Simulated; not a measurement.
# KFeO2: what a guessed cell relaxes into, part 2 of 2

Where does this trial cell of KFeO2 go when cell and atoms are let free?

DFT PBE, scalar-relativistic, plane waves, PAW. Earlier steps stand in the parts before.

### 4 Full relaxation

The end of the coarse run is made exact in the group found at a tolerance of 0.06 Å and reduced to its primitive cell.

input.yaml

```yaml
crystal:
  lattice:
    - [3.6496404965, 0.0, 0.0]
    - [-1.8248202482, 3.1606813846, 0.0]
    - [0.0, 0.0, 5.850075117]
  atoms:
    - { symbol: K, position: [0.0, 0.0, 0.0] }
    - { symbol: Fe, position: [0.0, 0.0, 0.5], spin: 3.01 }
    - { symbol: O, position: [0.3333333333, 0.6666666667, 0.5] }
    - { symbol: O, position: [0.6666666667, 0.3333333333, 0.5] }
basis:
  ecutwfc: 420
kpoints:
  mp_grid: { grid: [12, 12, 8] }
hamiltonian:
  xc: pbe
scf:
  occupations: { method: gaussian, width: 0.1 }
output:
  forces: true
  stress: true
  eigenvalues: true
  populations: true
  write_density: true
  write_potential: true
  elf: true
  volumetric_format: npy
magnetization:
  spin_polarized: true
relax:
  adjacent_minimum: "off"
  f_tol: 0.01
  max_steps: 80
  cell: { stress_tol: 0.05 }
```

On the command line:

```
$ dft run input.yaml --threads 1 --pin off --max-ram 2560MiB --backend cpu --events-out ev --progress --plain --runs-dir out
```

What it wrote:

```text
Warning: RAYON_NUM_THREADS=1 ignored (pool sized by the plan → 1); use --threads N
Engine: dft, x86_64-unknown-linux-gnu
Pseudopotentials: kind: paw
Pseudopotential: K, paw, valence charge 9, recommended cutoff 420 eV (normal), K.paw
Pseudopotential: Fe, paw, valence charge 16, recommended cutoff 420 eV (normal), Fe.paw
Pseudopotential: O, paw, valence charge 6, recommended cutoff 420 eV (normal), O.paw
Functional definition: PBE
  parameter kappa = 0.804
  parameter beta = 0.06672455060314922
  exchange = pbe_x(kappa = kappa, mu = beta*pi^2/3)
  correlation = pbe_c(beta = beta)
Crystal: 4 atoms, lattice volume = 67.483 Å³
Basis set: ecut = 420 eV, 1315 PW (Γ), exchange–correlation on 50×50×80 points (8 copies of the dense FFT grid, shifted against one another)
Bands: 25, of which v1, the nominal top of the filled ones, is band 19 counted from 1 (18 counted from 0)
Symmetry: 24 space group operations
Space group: P6/mmm (ITA 191), of the structure as read, at distance tolerance 4.1e-5 Å
Magnetic group: BNS 191.233 (UNI 1463), of the structure as read, at distance tolerance 4.1e-5 Å
k-points: 95 of 1152
Non-local potential: K, projectors of the file, l = 0: 3, l = 1: 2, l = 2: 2
Non-local potential: Fe, projectors of the file, l = 0: 3, l = 1: 2, l = 2: 3, l = 3: 1
Non-local potential: O, projectors of the file, l = 0: 2, l = 1: 2, l = 2: 1
PAW form: soft (Blöchl's): semilocal exchange-correlation on the pseudo side does not see the compensation charge
PAW one-centre angular grid: K, 110 points (default); XC on 64 Gauss nodes
PAW one-centre angular grid: Fe, 590 points (default); XC on 64 Gauss nodes
PAW one-centre angular grid: O, 110 points (default); XC on 64 Gauss nodes
Initial density: superposition of atomic densities (chi_scale 0.1, normalization cell, long waves kept (reshape's long-wave potential 0.23 eV rms))
Starting moments: Σ|m| = 3.01 μB on 1 of 4 sites
Initial wavefunctions: pseudopotential atomic-orbital guess
Functional: x = pbe(κ = 0.804, μ = 0.2195149727645171), c = pbe(β = 0.06672455060314922)
SCF iter   1: F=—  HF=-7152.425554 eV  |F-HF|=—  |Δ(HF+E_count)|=         —  Δρ=1.09e-1 (↑1.09e-1 ↓1.02e-1)  dr2=4.92e1  dr2_m=2.34e-1  M=2.228 μB ∫|m|=2.924 μB  β_m=0.30  ethr=3.10e-3  ⟨swp⟩=7.1  Hψ=22201  notcnv=0
Mixer restart at iter 1: flushing history
preconditioner: auto → Kerker (q_TF=auto, 2.468 Å⁻¹)  [metal: Δε(μ)=0.002 eV  Ē_g=10.136 eV  σ=0.100 eV  W_gap=0.01  n_scr=22 (ndim 8)  ℏωp=23.5 eV  f_vac=0.030  D(μ)=3.98/eV (n_scr^D=36)]
spin=Collinear: Kerker preconditioning applied to the charge; magnetization (m = ρ↑ − ρ↓) channel mixes plain (no charge-response kernel on spin).
SCF iter   2: F=—  HF=-7149.454649 eV  |F-HF|=—  |Δ(HF+E_count)|=    2.97e0  Δρ=2.97e-2 (↑2.55e-2 ↓2.97e-2)  dr2=1.92e0  dr2_m=1.23e-1  M=2.636 μB ∫|m|=3.101 μB  β_m=0.30  ethr=3.10e-3  ⟨swp⟩=3.2  Hψ=11481  notcnv=0  defer=198
SCF iter   3: F=—  HF=-7149.260423 eV  |F-HF|=—  |Δ(HF+E_count)|=   1.94e-1  Δρ=2.05e-2 (↑1.81e-2 ↓2.05e-2)  dr2=1.07e0  dr2_m=6.74e-2  M=2.648 μB ∫|m|=3.115 μB  β_m=0.53  ethr=3.10e-3  ⟨swp⟩=2.1  Hψ=7197  notcnv=0  defer=221
SCF iter   4: F=—  HF=-7149.121340 eV  |F-HF|=—  |Δ(HF+E_count)|=   1.39e-1  Δρ=7.75e-3 (↑6.32e-3 ↓7.75e-3)  dr2=2.59e-1  dr2_m=1.87e-3  M=2.736 μB ∫|m|=3.160 μB  β_m=0.51  ethr=2.90e-3  ⟨swp⟩=2.3  Hψ=8103  notcnv=0  defer=221
SCF iter   5: F=—  HF=-7149.082616 eV  |F-HF|=—  |Δ(HF+E_count)|=         —  Δρ=8.49e-3 (↑8.49e-3 ↓6.51e-3)  dr2=3.82e-2  dr2_m=2.63e-2  M=2.882 μB ∫|m|=3.270 μB  β_m=0.51  ethr=7.00e-4  ⟨swp⟩=2.1  Hψ=7141  notcnv=0  defer=258
Mixer restart at iter 5: flushing history
SCF iter   6: F=—  HF=-7149.083405 eV  |F-HF|=—  |Δ(HF+E_count)|=   7.89e-4  Δρ=5.53e-3 (↑5.53e-3 ↓4.83e-3)  dr2=1.86e-2  dr2_m=1.24e-2  M=2.914 μB ∫|m|=3.289 μB  β_m=0.75  ethr=1.03e-4  ⟨swp⟩=1.7  Hψ=5208  notcnv=0  defer=258
SCF iter   7: F=—  HF=-7149.088091 eV  |F-HF|=—  |Δ(HF+E_count)|=   4.69e-3  Δρ=4.68e-3 (↑2.60e-3 ↓4.68e-3)  dr2=2.85e-2  dr2_m=1.03e-3  M=2.928 μB ∫|m|=3.278 μB  β_m=0.56  ethr=5.02e-5  ⟨swp⟩=2.1  Hψ=8371  notcnv=0  defer=259
SCF iter   8: F=—  HF=-7149.086101 eV  |F-HF|=—  |Δ(HF+E_count)|=   1.99e-3  Δρ=7.61e-4 (↑5.54e-4 ↓7.61e-4)  dr2=1.32e-3  dr2_m=1.01e-4  M=2.946 μB ∫|m|=3.296 μB  β_m=0.78  ethr=5.02e-5  ⟨swp⟩=2.4  Hψ=8477  notcnv=0  defer=259
SCF iter   9: F=—  HF=-7149.086652 eV  |F-HF|=—  |Δ(HF+E_count)|=   5.51e-4  Δρ=4.78e-4 (↑4.78e-4 ↓2.68e-4)  dr2=5.80e-4  dr2_m=2.98e-5  M=2.944 μB ∫|m|=3.292 μB  β_m=0.83  ethr=3.56e-6  ⟨swp⟩=2.4  Hψ=7306  notcnv=0  defer=258
SCF iter  10: F=—  HF=-7149.086802 eV  |F-HF|=—  |Δ(HF+E_count)|=   1.50e-4  Δρ=3.80e-4 (↑3.80e-4 ↓2.09e-4)  dr2=1.87e-4  dr2_m=5.75e-6  M=2.941 μB ∫|m|=3.288 μB  β_m=0.92  ethr=1.57e-6  ⟨swp⟩=2.6  Hψ=8089  notcnv=0  defer=262
SCF iter  11: F=—  HF=-7149.086813 eV  |F-HF|=—  |Δ(HF+E_count)|=   1.09e-5  Δρ=2.10e-4 (↑2.10e-4 ↓1.83e-4)  dr2=9.71e-5  dr2_m=1.37e-5  M=2.942 μB ∫|m|=3.289 μB  β_m=0.89  ethr=5.04e-7  ⟨swp⟩=2.0  Hψ=8076  notcnv=0  defer=261
SCF iter  12: F=—  HF=-7149.086849 eV  |F-HF|=—  |Δ(HF+E_count)|=   3.54e-5  Δρ=8.56e-5 (↑8.56e-5 ↓2.90e-5)  dr2=1.18e-5  dr2_m=8.58e-7  M=2.941 μB ∫|m|=3.288 μB  β_m=0.95  ethr=2.62e-7  ⟨swp⟩=1.2  Hψ=4814  notcnv=0  defer=261
SCF iter  13: F=—  HF=-7149.086847 eV  |F-HF|=—  |Δ(HF+E_count)|=   1.51e-6  Δρ=2.13e-5 (↑1.15e-5 ↓2.13e-5)  dr2=3.07e-7  dr2_m=1.31e-7  M=2.940 μB ∫|m|=3.288 μB  β_m=0.97  ethr=3.19e-8  ⟨swp⟩=2.0  Hψ=5135  notcnv=0  defer=262
SCF iter  14: F=—  HF=-7149.086847 eV  |F-HF|=—  |Δ(HF+E_count)|=   1.01e-7  Δρ=8.51e-6 (↑5.06e-6 ↓8.51e-6)  dr2=1.20e-7  dr2_m=2.33e-9  M=2.940 μB ∫|m|=3.288 μB  β_m=0.99  ethr=8.29e-10  ⟨swp⟩=1.9  Hψ=5928  notcnv=0  defer=262
SCF iter  15: F=—  HF=-7149.086847 eV  |F-HF|=—  |Δ(HF+E_count)|=   7.90e-9  Δρ=2.01e-6 (↑1.18e-6 ↓2.01e-6)  dr2=4.04e-9  dr2_m=8.31e-10  M=2.940 μB ∫|m|=3.288 μB  β_m=0.99  ethr=3.24e-10  ⟨swp⟩=2.0  Hψ=5909  notcnv=0  defer=262
SCF iter  16: F=-7149.086847 eV  HF=-7149.086847 eV  |F-HF|=2.00e-8  |Δ(HF+E_count)|=   5.79e-9  Δρ=3.65e-6 (↑2.09e-6 ↓3.65e-6)  dr2=2.25e-8  dr2_m=5.31e-10  M=2.940 μB ∫|m|=3.288 μB  ethr=1.09e-11  ⟨swp⟩=9.3  Hψ=28838  notcnv=0
the search or the solves at the SCF's close seem to have found levels that the self-consistency loop had missed (the run counts 1). By its estimate they hold under 1e-12 electrons; where the run keeps them, the occupations were computed again with them
SCF 1 converged in 16 iterations: F = -7149.086847 eV  dr2 = 2.25e-8
relax step   1: F+E_penalty+E_count = -7149.08684710 eV  Δ(F+E_penalty+E_count) = +0.000e0 eV  max|allowed force component| = 3.284e-16 eV/Å  Δτ_max = 0.0000 Å  P = +0.109 GPa  Ω = 67.483 Å³  (16 SCF iters, dr2 threshold 1.00e-7 eV, accepted)
[... 15 lines left out ...]
relax step   2: F+E_penalty+E_count = -7149.08683072 eV  Δ(F+E_penalty+E_count) = +1.638e-5 eV  max|allowed force component| = 1.480e-16 eV/Å  Δτ_max = 0.0000 Å  P = +0.068 GPa  Ω = 67.513 Å³  energy of the carried Pulay correction = -5.634e-5 eV  (8 SCF iters, dr2 threshold 7.55e-8 eV, accepted)
[... 12 lines left out ...]
relax step   3: F+E_penalty+E_count = -7149.08679683 eV  Δ(F+E_penalty+E_count) = +3.390e-5 eV  max|allowed force component| = 7.864e-17 eV/Å  Δτ_max = 0.0000 Å  P = -0.003 GPa  Ω = 67.554 Å³  energy of the carried Pulay correction = -1.222e-4 eV  (8 SCF iters, dr2 threshold 3.16e-8 eV, accepted)
[... 14 lines left out ...]
relax step   4: F+E_penalty+E_count = -7149.08693970 eV  Δ(F+E_penalty+E_count) = -1.429e-4 eV  max|allowed force component| = 1.064e-16 eV/Å  Δτ_max = 0.0000 Å  P = -0.000 GPa  Ω = 67.554 Å³  stress off target by 7.37e-3 GPa  SCF on the basis re-selected at this cell (its energy is not comparable with the rows above)  (10 SCF iters)
basis re-selected at this cell: Δ(F+E_penalty+E_count) = -1.429e-4 eV, ΔP = +0.003 GPa vs the last step (what re-selecting the basis moved, of the pressure what is left beyond the Pulay correction that the steps carried, after the strain that the cell walked since its last selection, with what the two solves' SCF thresholds leave and, on support functions, any second-order correction that the steps lacked; it is no measure of the basis error at this ecutwfc). This SCF's stress stands 7.37e-3 GPa from its target on what of the cell is left free (relax.cell.stress_tol is 5.00e-2 GPa) and its largest allowed force component is 1.06e-16 eV/Å (relax.f_tol is 1.00e-2 eV/Å): within both
SCF converged after 10 iterations
Magnetization: 2.9478 μB (19.9739 up, 17.0261 down)
Absolute magnetization: 3.3129 μB (∫|ρ↑−ρ↓|, with the PAW one-centre terms)
Spin contamination: 0.1728 ħ² per cell (⟨S²⟩ above its minimum at these occupations)
Per-site moments (μB) at R_I (Å): [(0.0003732661428834645, 1.2055962273430414), (2.7493999000485894, 0.8700001521474096), (-0.03456481299731439, 0.8700001521474096), (-0.03456481299731422, 0.8700001521474096)]
Free energy (F): -7149.086940 eV
Harris-Foulkes:  -7149.086940 eV  (|F-HF|=4.55e-12)
Internal energy: -7149.078279 eV  (E = F + TS)
E sigma→0 (E₀):  -7149.082609 eV
Entropy (-TS):   -0.008661 eV (-2.165 meV/atom)
Fermi energy:    7.887525 eV
--- Per-component energies (eV) ---
  E_band       = -499.859168
  E_kinetic    = 941.535767
  E_local      = -5387.610415  (includes V_loc(G=0)·N_el)
  E_nonlocal   = 333.873185
  E_hartree    = 2255.502185
  E_xc         = -396.809556
  E_vxc        = -499.838635  (∫ρ·V_xc dr)
  E_paw        = -2463.906827  (= ΣΔE_a)
  E_vpaw       = -398.828713  (= ΣTr[D̂ρ^β])
  E_aug_tail   = 0.005208  (compensation charges beyond the density's cutoff)
  E_ewald      = -2431.667825
  E_smearing   = -0.008661  (= −TS)
  E_closure    = -0.000000  (closes the sum)
  Σ components = -7149.086940   (vs F -7149.086940, Δ=0.00e0)
--- Forces (eV/Å), atoms counted from 1 ---
  atom   1  K     -0.00000000     0.00000000     0.00000000
  atom   2  Fe     0.00000000    -0.00000000     0.00000000
  atom   3  O     -0.00000000    -0.00000000     0.00000000
  atom   4  O      0.00000000     0.00000000     0.00000000
  max |Σ_I F_I| component: 9.25e-17 eV/Å
--- Stress (GPa, compression-positive) ---
        0.003456       0.000000       0.000000
        0.000000       0.003456       0.000000
        0.000000       0.000000      -0.007371
  P = ⅓ Tr σ = -0.0002 GPa (-0.002 kbar)
--- Band table (eV; the first three rows and the last of 190) ---
  k-point 0 ↑: bands = ["-81.6871", "-47.8187", "-47.8187", "-47.5030", "-24.7758", "-12.0647", "-8.2069", "-8.0726", "-8.0726", "-7.8499", "1.0238", "1.0238", "2.8437", "4.5052", "4.5052", "4.7808", "6.3644", "6.3644", "6.5582", "7.0481", "7.6518", "7.6518", "10.8276", "12.5151", "12.5151"]
  k-point 1 ↑: bands = ["-81.6871", "-47.8187", "-47.8187", "-47.5030", "-24.7756", "-12.0665", "-8.2046", "-8.0727", "-8.0727", "-7.8499", "1.0240", "1.0240", "2.7776", "4.5081", "4.5081", "4.8689", "6.3621", "6.3621", "6.5573", "7.1277", "7.6520", "7.6520", "10.7984", "12.5066", "12.5066"]
  k-point 2 ↑: bands = ["-81.6871", "-47.8187", "-47.8187", "-47.5030", "-24.7754", "-12.0708", "-8.1992", "-8.0728", "-8.0728", "-7.8498", "1.0247", "1.0247", "2.6372", "4.5149", "4.5149", "5.0593", "6.3557", "6.3557", "6.5549", "7.3446", "7.6525", "7.6525", "10.7056", "12.2150", "12.4862"]
  k-point 94 ↓: bands = ["-78.2945", "-44.4801", "-44.4801", "-44.2458", "-24.7026", "-10.2387", "-10.2387", "-8.4186", "-8.4186", "-8.1311", "0.6336", "4.3908", "4.3908", "4.4262", "4.4262", "7.0941", "8.2007", "8.5771", "8.5771", "8.7931", "8.7931", "10.7294", "11.0695", "11.0695", "11.6450"]
--- Relaxed structure (3 steps of the walk, 3 accepted, 1 SCFs on fresh bases) ---
  F+E_penalty+E_count = -7149.08693970 eV   max|allowed force component| = 1.064e-16 eV/Å   (the final SCF, on the basis selected at the relaxed cell)
  cell:  # Å, volume = 67.5539 Å³
    - [3.653053251180527, -2.8894578012601143e-11, 0.0]
    - [-1.8265266255652401, 3.163636916914119, 0.0]
    - [0.0, 0.0, 5.845315041663231]
  atoms:
    - { symbol: K, position: [3.4600878596603322e-34, 3.4021489507046864e-34, 0.0] }
    - { symbol: Fe, position: [9.221476002803407e-35, 9.64788508408252e-35, 0.5000000000000001] }
    - { symbol: O, position: [0.3333333333333333, 0.6666666666666669, 0.5000000000000001] }
    - { symbol: O, position: [0.6666666666666669, 0.33333333333333337, 0.5000000000000001] }
--- Löwdin populations: 4 sites ---
  site symbol       q [e]    m [muB]
     0      K      8.3488     0.0433
     1     Fe     15.0215     2.9023
     2      O      6.7045    -0.0024
     3      O      6.7045    -0.0024
  spilling = 0.005963 (of n_electrons = 37.000000)
```

It took 44 s on 1 thread of Intel Xeon 6975P-C (Granite Rapids), shared host; peak memory 0.56 GiB.

The steps of the relaxation:

| step | energy from step 1 (eV/cell) | largest force component (eV/Å) | pressure (GPa) | volume (Å³) |
| --- | --- | --- | --- | --- |
| 1 | 0.0000 | 0.0000 | 0.11 | 67.48 |
| 2 | 0.0000 | 0.0000 | 0.07 | 67.51 |
| 3 | 0.0000 | 0.0000 | 0.00 | 67.55 |
| 4 | -0.0001 | 0.0000 | 0.00 | 67.55 |

Step 1 is the start. Step 4 repeats the geometry before it on a plane-wave basis chosen anew for that cell, so its energy need not be comparable with the rows above.

|  | before | after | change |
| --- | --- | --- | --- |
| a (Å) | 3.650 | 3.653 | +0.1 % |
| b (Å) | 3.650 | 3.653 | +0.1 % |
| c (Å) | 5.850 | 5.845 | -0.1 % |
| volume (Å³/atom) | 16.87 | 16.89 | +0.1 % |
| shortest distance (Å) | 2.107 | 2.109 | +0.1 % |
| space group (0.01 Å) | P6/mmm | P6/mmm | same |

Forces and stress were held to the start's 24 operations: a distortion of lower symmetry was not tested.

By site:

```tsv
atom	moment in the atom's sphere (μB)	Löwdin electrons
K1	0.00	8.35
Fe2	2.75	15.02
O3	-0.03	6.70
O4	-0.03	6.70
```

The Löwdin counts miss 0.22 of the 37 electrons, which the atomic orbitals do not span, so they are no charges.

Density in a lattice plane of the grid's cell (edges 3.65 and 3.65 Å, at 0.500 of the third edge), which holds Fe and O.

Values in e/Å³, 12 rows by 12 columns:
```
19.45  7.38  1.25  0.45  0.54  0.73  0.70  0.51  0.42  1.17  6.42 17.73
 4.22  1.25  0.52  0.88  1.84  2.51  1.75  0.81  0.50  1.10  3.99  6.42
 0.64  0.45  0.88  2.81  5.33  5.37  2.67  0.81  0.42  0.55  1.10  1.17
 0.31  0.54  1.84  5.33  7.26  5.35  1.93  0.52  0.33  0.42  0.50  0.42
 0.33  0.73  2.51  5.37  5.35  2.53  0.76  0.34  0.52  0.81  0.81  0.51
 0.36  0.70  1.75  2.67  1.93  0.76  0.42  0.76  1.93  2.67  1.75  0.70
 0.33  0.51  0.81  0.81  0.52  0.34  0.76  2.53  5.35  5.37  2.51  0.73
 0.31  0.42  0.50  0.42  0.33  0.52  1.93  5.35  7.26  5.33  1.84  0.54
 0.64  1.17  1.10  0.55  0.42  0.81  2.67  5.37  5.33  2.81  0.88  0.45
 4.22  6.42  3.99  1.10  0.50  0.81  1.75  2.51  1.84  0.88  0.52  1.25
19.45 17.73  6.42  1.17  0.42  0.51  0.70  0.73  0.54  0.45  1.25  7.38
35.69 19.45  4.22  0.64  0.31  0.33  0.36  0.33  0.31  0.64  4.22 19.45
```
Columns run along the first of these edges and rows up along the second, over one cell in 12 and 12 even steps from the bottom left corner. Atoms in the plane (fractional): Fe at (0.00, 0.00), O at (0.33, 0.67), O at (0.67, 0.33).

ELF in the same plane.

Values, 12 rows by 12 columns:
```
0.77 0.55 0.24 0.21 0.40 0.47 0.46 0.39 0.18 0.22 0.56 0.76
0.47 0.24 0.23 0.65 0.78 0.76 0.78 0.68 0.23 0.22 0.46 0.56
0.14 0.21 0.65 0.79 0.63 0.64 0.80 0.68 0.19 0.14 0.22 0.22
0.12 0.40 0.78 0.63 0.37 0.63 0.75 0.40 0.15 0.19 0.23 0.18
0.12 0.47 0.76 0.64 0.63 0.76 0.46 0.13 0.40 0.68 0.68 0.39
0.10 0.46 0.78 0.80 0.75 0.46 0.18 0.46 0.75 0.80 0.78 0.46
0.12 0.39 0.68 0.68 0.40 0.13 0.46 0.76 0.63 0.64 0.76 0.47
0.12 0.18 0.23 0.19 0.15 0.40 0.75 0.63 0.37 0.63 0.78 0.40
0.14 0.22 0.22 0.14 0.19 0.68 0.80 0.64 0.63 0.79 0.65 0.21
0.47 0.56 0.46 0.22 0.23 0.68 0.78 0.76 0.78 0.65 0.23 0.24
0.77 0.76 0.56 0.22 0.18 0.39 0.46 0.47 0.40 0.21 0.24 0.55
0.89 0.77 0.47 0.14 0.12 0.12 0.10 0.12 0.12 0.14 0.47 0.77
```
Columns run along the first of these edges and rows up along the second, over one cell in 12 and 12 even steps from the bottom left corner. Atoms in the plane (fractional): Fe at (0.00, 0.00), O at (0.33, 0.67), O at (0.67, 0.33).

Both are smooth fields of the valence electrons: close to the nuclei they are not physical.

Spin density (up less down) in a lattice plane of the grid's cell (edges 3.65 and 3.65 Å, at 0.500 of the third edge), which holds Fe and O.

Values in e/Å³, 12 rows by 12 columns:
```
 3.83  1.26  0.18  0.02 -0.01 -0.01 -0.01 -0.01  0.02  0.17  1.02  3.43
 0.64  0.18  0.02 -0.04 -0.06 -0.07 -0.06 -0.03  0.02  0.16  0.60  1.02
 0.09  0.02 -0.04 -0.12 -0.16 -0.17 -0.11 -0.03  0.02  0.08  0.16  0.17
 0.01 -0.01 -0.06 -0.16 -0.08 -0.17 -0.07 -0.01  0.01  0.02  0.02  0.02
 0.00 -0.01 -0.07 -0.17 -0.17 -0.07 -0.01  0.00 -0.01 -0.03 -0.03 -0.01
 0.00 -0.01 -0.06 -0.11 -0.07 -0.01  0.00 -0.01 -0.07 -0.11 -0.06 -0.01
 0.00 -0.01 -0.03 -0.03 -0.01  0.00 -0.01 -0.07 -0.17 -0.17 -0.07 -0.01
 0.01  0.02  0.02  0.02  0.01 -0.01 -0.07 -0.17 -0.08 -0.16 -0.06 -0.01
 0.09  0.17  0.16  0.08  0.02 -0.03 -0.11 -0.17 -0.16 -0.12 -0.04  0.02
 0.64  1.02  0.60  0.16  0.02 -0.03 -0.06 -0.07 -0.06 -0.04  0.02  0.18
 3.83  3.43  1.02  0.17  0.02 -0.01 -0.01 -0.01 -0.01  0.02  0.18  1.26
 7.57  3.83  0.64  0.09  0.01  0.00  0.00  0.00  0.01  0.09  0.64  3.83
```
Columns run along the first of these edges and rows up along the second, over one cell in 12 and 12 even steps from the bottom left corner. Atoms in the plane (fractional): Fe at (0.00, 0.00), O at (0.33, 0.67), O at (0.67, 0.33).

Outside the cores ELF peaks at 0.86 beside O, off the lines to its neighbours, 0.6 Å from O; 0.82 in the shell around O, 0.6 Å from O.

### 5 Results

This closing draws on all 2 parts. Changes of volume or cell count from the first structure of part 1.

| quantity | value |
| --- | --- |
| symmetry at the end (tolerance 0.05 Å) | space group P6/mmm (No. 191) |
| conventional cell | a = 3.653 Å, b = 3.653 Å, c = 5.845 Å, α = 90.00°, β = 90.00°, γ = 120.00° |
| volume | 16.89 Å³/atom |
| energy over the elements (uncorrected; H, N, O, F and Cl as molecules) | -0.22 eV/atom |
| gap on the mesh | none (metal) |
| total moment | 2.95 μB/cell |

What this shows: The space group P6/mmm (No. 191) is kept, and the volume per atom shrinks by 0.7 % from the first guess. A negative formation energy is needed for stability but isn't enough; other structures and compounds were not set against it here. No finished test with a distortion of lower symmetry is shown, so the end may be a saddle point. With one magnetic atom in the cell only ferromagnetic order fits, and no U was applied, so an antiferromagnetic state was not tested. Without a U such compounds often come out metallic though many are antiferromagnetic insulators. Other magnetic orders were not searched.
